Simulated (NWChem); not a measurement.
System: trans-dichloroethylene (C₂H₂Cl₂); SMILES Cl/C=C/Cl

Results from NWChem. Each level has its own optimisation; frequencies are unscaled.

For level PBE0/def2-SVP:

* **highest harmonic frequency (cm⁻¹)**: 3245

Question: How do the values read with level LDA (Slater exchange, VWN5)/def2-SVP instead?

Answer: 
| Quantity | Value |
|---|---|
| highest harmonic frequency (cm⁻¹) | 3130 |
